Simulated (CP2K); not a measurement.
# C2H6Cl2Si (SMILES CC[SiH](Cl)Cl): AM1

Aim: the vertical electron affinity of C2H6Cl2Si at AM1, from 2 runs. Input form: an ASE script.

The calculation is run with CP2K 2026.2.

1 further run of the same task is left out (it didn't finish).

**1. Starting point**

C2H6Cl2Si: 11 atoms, total charge 0, spin state singlet. As SMILES, `CC[SiH](Cl)Cl`. The shape comes from a force field and isn't a relaxed structure. This is one conformer, not always the lowest.

Bond lengths: C1–C2 1.551 Å, C2–Si3 1.853 Å, Si3–Cl4 1.949 Å, Si3–Cl5 2.073 Å, C1–H6 1.067 Å, C1–H7 1.144 Å, C1–H8 1.051 Å, C2–H9 1.069 Å, C2–H10 1.108 Å, Si3–H11 1.520 Å. Some angles: C1–C2–Si3 114.6°, C2–Si3–Cl4 112.2°, C2–Si3–Cl5 110.3°, Cl4–Si3–Cl5 104.9°, C1–C2–H9 108.5°, C1–C2–H10 108.1°, Si3–C2–H9 110.5°, Si3–C2–H10 108.4°, C2–C1–H6 112.0°, C2–C1–H7 107.0°.

**2. Energy and gradient at AM1**

calc.py reads:

```python
import numpy as np
from ase import Atoms
from ase.calculators.cp2k import CP2K

atoms = Atoms(['C', 'C', 'Si', 'Cl', 'Cl', 'H', 'H', 'H', 'H', 'H', 'H'],
              positions=[(0.725200, 1.111800, 0.621300),
                         (-0.522500, 0.441500, -0.011700),
                         (-0.308900, -1.351700, -0.426300),
                         (-1.924500, -2.127100, -1.192100),
                         (1.140400, -1.584900, -1.890200),
                         (1.541400, 1.166300, -0.064200),
                         (0.451400, 2.203500, 0.824400),
                         (1.016300, 0.703800, 1.545600),
                         (-0.801700, 0.996600, -0.881500),
                         (-1.364100, 0.538100, 0.702000),
                         (0.112400, -2.155000, 0.793200)])
atoms.set_cell([15.5, 16.4, 15.4])
atoms.center()
template = """
&FORCE_EVAL
   METHOD QS
   &DFT
      &QS
         METHOD AM1
         EPS_DEFAULT 1.0E-10
         &SE
            &COULOMB
               CUTOFF [angstrom] 50
               RC_RANGE [angstrom] 0
            &END COULOMB
            &EXCHANGE
               CUTOFF [angstrom] 50
               RC_RANGE [angstrom] 0
            &END EXCHANGE
         &END SE
      &END QS
      ! no periodic images
      &POISSON
         PERIODIC NONE
         POISSON_SOLVER ANALYTIC
      &END POISSON
      ! self-consistent field
      &SCF
         SCF_GUESS ATOMIC
         EPS_SCF 1.0E-06
         MAX_SCF 50
         &OT
            MINIMIZER DIIS
            PRECONDITIONER FULL_ALL
         &END OT
         &OUTER_SCF
            EPS_SCF 1.0E-06
            MAX_SCF 8
         &END OUTER_SCF
      &END SCF
      &PRINT
         &MOMENTS
            PERIODIC F
            REFERENCE COM
            MAX_MOMENT 1
         &END MOMENTS
         &MO_CUBES
            NLUMO 3
            NHOMO -1
            WRITE_CUBE F
         &END MO_CUBES
         &HIRSHFELD OFF
         &END HIRSHFELD
      &END PRINT
   &END DFT
   ! structure
   &SUBSYS
   &END SUBSYS
&END FORCE_EVAL
"""
calc = CP2K(command="cp2k.psmp -s", label="qs", inp=template, basis_set=None, basis_set_file=None, potential_file=None, pseudo_potential=None, xc=None, cutoff=None, max_scf=None, charge=None, uks=False,
            force_eval_method=None, print_level="LOW", poisson_solver=None, stress_tensor=False)
atoms.calc = calc
print("E / eV:", round(atoms.get_potential_energy(), 6))
forces = atoms.get_forces()
print(np.array2string(forces, precision=5, suppress_small=True))
print("largest force / (eV/A): %.4f" % np.linalg.norm(forces, axis=1).max())
```

Launch:

```sh
$ OMP_NUM_THREADS=1 python calc.py
```

What it wrote:

```text
E / eV: -1173.238553
[[-3.28256  1.25168 -1.47298]
 [ 1.90642 -0.77887  1.77858]
 [ 1.67623  0.64618  1.41224]
 [-1.60651 -0.67543 -0.57183]
 [ 0.28068  0.02554 -0.0461 ]
 [ 1.36731 -0.2636  -1.21276]
 [-0.00133 -0.4839  -0.03821]
 [ 0.52937 -1.24388  1.93513]
 [-0.3611   0.92133 -1.46844]
 [-0.29313  0.05042  0.37708]
 [-0.21539  0.55054 -0.69271]]
largest force / (eV/A): 3.8094
```

qs.out, shortened:

```text
CP2K| version string:                                       CP2K version 2026.2
[...]
 GLOBAL| Method name                                                        CP2K
[...]
 GLOBAL| Run type                                                   ENERGY_FORCE
[...]
 *** WARNING in qs_kind_types.F:2264 :: Information provided in the input ***
 *** file regarding BASIS for KIND <C> will be ignored!                   ***
 *** WARNING in qs_kind_types.F:2264 :: Information provided in the input ***
 *** file regarding BASIS for KIND <Si> will be ignored!                  ***
 *** WARNING in qs_kind_types.F:2264 :: Information provided in the input ***
 *** file regarding BASIS for KIND <Cl> will be ignored!                  ***
 *** WARNING in qs_kind_types.F:2264 :: Information provided in the input ***
 *** file regarding BASIS for KIND <H> will be ignored!                   ***
[...]
                             - Atoms:                                         11
[...]
                             - Spherical basis functions:                     26
[...]
 Number of electrons:                                                         32
[...]
     1 OT DIIS     0.15E+00    0.0     0.29009996       -38.2765544768 -3.83E+01
[...]
     6 OT DIIS     0.15E+00    0.0     0.00000074       -43.1157253409 -9.78E-10
  *** SCF run converged in     6 steps ***
  Core-core repulsion energy [eV]:                           2154.63600905359635
  Core Hamiltonian energy [eV]:                             -1885.07448382890561
  Two-electron integral energy [eV]:                        -2885.60015546216709
  Electronic energy [eV]:                                   -3327.87456155998916
  Total energy [eV]:                                        -1173.23855250639281
  Atomic reference energy [eV]:                              1169.00036010381723
  Heat of formation [kcal/mol]:                               -97.73504636391488
[...]
 SE_DIPOLE| Moment [Debye]          0.27757424      -1.35682589      -1.98561414
 SE_DIPOLE| Derivative [a.u.]       0.00000000       0.00000000       0.00000000
 *** WARNING in qs_scf_post_se.F:140 :: Printing of MO cube files not ***
 *** implemented for Semi-Empirical method.                           ***
 ENERGY| Total FORCE_EVAL ( QS ) energy [hartree]            -43.115725340999049
[...]
```

It took 1.3 s on 1 thread of Arm Neoverse V1, shared host.

**3. The doublet anion**

job.py reads:

```python
import numpy as np
from ase import Atoms
from ase.calculators.cp2k import CP2K

atoms = Atoms(['C', 'C', 'Si', 'Cl', 'Cl', 'H', 'H', 'H', 'H', 'H', 'H'],
              positions=[(0.725200, 1.111800, 0.621300),
                         (-0.522500, 0.441500, -0.011700),
                         (-0.308900, -1.351700, -0.426300),
                         (-1.924500, -2.127100, -1.192100),
                         (1.140400, -1.584900, -1.890200),
                         (1.541400, 1.166300, -0.064200),
                         (0.451400, 2.203500, 0.824400),
                         (1.016300, 0.703800, 1.545600),
                         (-0.801700, 0.996600, -0.881500),
                         (-1.364100, 0.538100, 0.702000),
                         (0.112400, -2.155000, 0.793200)])
atoms.set_cell([15.5, 16.4, 15.4])
atoms.center()
template = """
&FORCE_EVAL
  METHOD QS
  &DFT
    CHARGE -1
    MULTIPLICITY 2
    LSD T
    # Quickstep
    &QS
      METHOD AM1
      EPS_DEFAULT 1.0E-10
      &SE
        &COULOMB
          CUTOFF [angstrom] 50
          RC_RANGE [angstrom] 0
        &END COULOMB
        &EXCHANGE
          CUTOFF [angstrom] 50
          RC_RANGE [angstrom] 0
        &END EXCHANGE
      &END SE
    &END QS
    &POISSON
      PERIODIC NONE
      POISSON_SOLVER ANALYTIC
    &END POISSON
    &SCF
      SCF_GUESS ATOMIC
      EPS_SCF 1.0E-06
      MAX_SCF 150
      &DIAGONALIZATION
        ALGORITHM STANDARD
      &END DIAGONALIZATION
      &MIXING
        METHOD DIRECT_P_MIXING
        ALPHA 0.4
      &END MIXING
    &END SCF
    &PRINT
      &MOMENTS
        PERIODIC F
        REFERENCE COM
        MAX_MOMENT 1
      &END MOMENTS
      &MO ON
        ENERGIES T
        OCCUPATION_NUMBERS T
        NDIGITS 6
        &EACH
          QS_SCF 0
        &END EACH
        ADD_LAST NUMERIC
      &END MO
      &HIRSHFELD OFF
      &END HIRSHFELD
    &END PRINT
  &END DFT
  # atoms, cell and kinds
  &SUBSYS
  &END SUBSYS
&END FORCE_EVAL
"""
calc = CP2K(command="cp2k.psmp -s", label="molecule", inp=template, basis_set=None, basis_set_file=None, potential_file=None, pseudo_potential=None, xc=None, cutoff=None, max_scf=None, charge=None, uks=False,
            force_eval_method=None, print_level="LOW", poisson_solver=None, stress_tensor=False)
atoms.calc = calc
e = atoms.get_potential_energy()
f = atoms.get_forces()
print(f"energy = {e:.6f} eV")
print("forces (eV/angstrom):")
for s, v in zip(atoms.get_chemical_symbols(), f):
    print(f"{s:2s} {v[0]:10.5f} {v[1]:10.5f} {v[2]:10.5f}")
```

Launch:

```sh
$ OMP_NUM_THREADS=1 python job.py
```

What it wrote:

```text
energy = -1174.258856 eV
forces (eV/angstrom):
C    -3.37604    1.34045   -1.48813
C     2.08391   -0.21339    1.94112
Si    0.89074    0.32150    1.75945
Cl   -1.51605   -0.75154   -0.81243
Cl    0.58482   -0.07230   -0.50429
H     1.34322   -0.29914   -1.18584
H     0.04869   -0.39461    0.01175
H     0.53524   -1.24525    1.89508
H    -0.33652    0.83416   -1.45779
H    -0.25094   -0.01847    0.34508
H    -0.00707    0.49857   -0.50401
```

molecule.out, shortened:

```text
CP2K| version string:                                       CP2K version 2026.2
[...]
 GLOBAL| Method name                                                        CP2K
[...]
 GLOBAL| Run type                                                   ENERGY_FORCE
[...]
 *** WARNING in qs_kind_types.F:2264 :: Information provided in the input ***
 *** file regarding BASIS for KIND <C> will be ignored!                   ***
 *** WARNING in qs_kind_types.F:2264 :: Information provided in the input ***
 *** file regarding BASIS for KIND <Si> will be ignored!                  ***
 *** WARNING in qs_kind_types.F:2264 :: Information provided in the input ***
 *** file regarding BASIS for KIND <Cl> will be ignored!                  ***
 *** WARNING in qs_kind_types.F:2264 :: Information provided in the input ***
 *** file regarding BASIS for KIND <H> will be ignored!                   ***
[...]
                             - Atoms:                                         11
[...]
                             - Spherical basis functions:                     26
[...]
 Number of electrons:                                                         17
[...]
     1 P_Mix/Diag. 0.40E+00    0.0     0.42104494       -37.3244393297 -3.73E+01
[...]
    34 DIIS/Diag.  0.23E-06    0.0     0.00000031       -43.1532207946 -4.40E-12
  *** SCF run converged in    34 steps ***
  Core-core repulsion energy [eV]:                           2154.63600905359635
  Core Hamiltonian energy [eV]:                             -1921.17447774201128
  Two-electron integral energy [eV]:                        -2815.44077400122615
  Electronic energy [eV]:                                   -3328.89486474262458
  Total energy [eV]:                                        -1174.25885568902800
  Atomic reference energy [eV]:                              1169.00036010381723
  Heat of formation [kcal/mol]:                              -121.26379857429374
[...]
 SE_DIPOLE| Moment [Debye]         -1.20893063      -2.46645375      -0.89726032
 SE_DIPOLE| Derivative [a.u.]       0.00000000       0.00000000       0.00000000
 ENERGY| Total FORCE_EVAL ( QS ) energy [hartree]            -43.153220794616161
[...]
```

Run time: 0.91 s. Hardware: 1 thread of Arm Neoverse V1, shared host.

**4. Outcome**

Level: AM1.

| quantity | value |
| --- | --- |
| singlet C2H6Cl2Si: total energy | -43.11573 Eh |
| singlet C2H6Cl2Si: dipole moment | 2.42 D |
| singlet C2H6Cl2Si: heat of formation | -97.7 kcal/mol |
| doublet anion: total energy | -43.15322 Eh |
| doublet anion: HOMO energy (highest over α and β) | -1.27 eV |
| doublet anion: heat of formation | -121.3 kcal/mol |
| vertical electron affinity (to the doublet anion) | 1.020 eV |

At fixed nuclei the extra electron is bound by 1.02 eV (24 kcal/mol). A minimal valence basis can't be trusted even for the sign of an electron affinity.
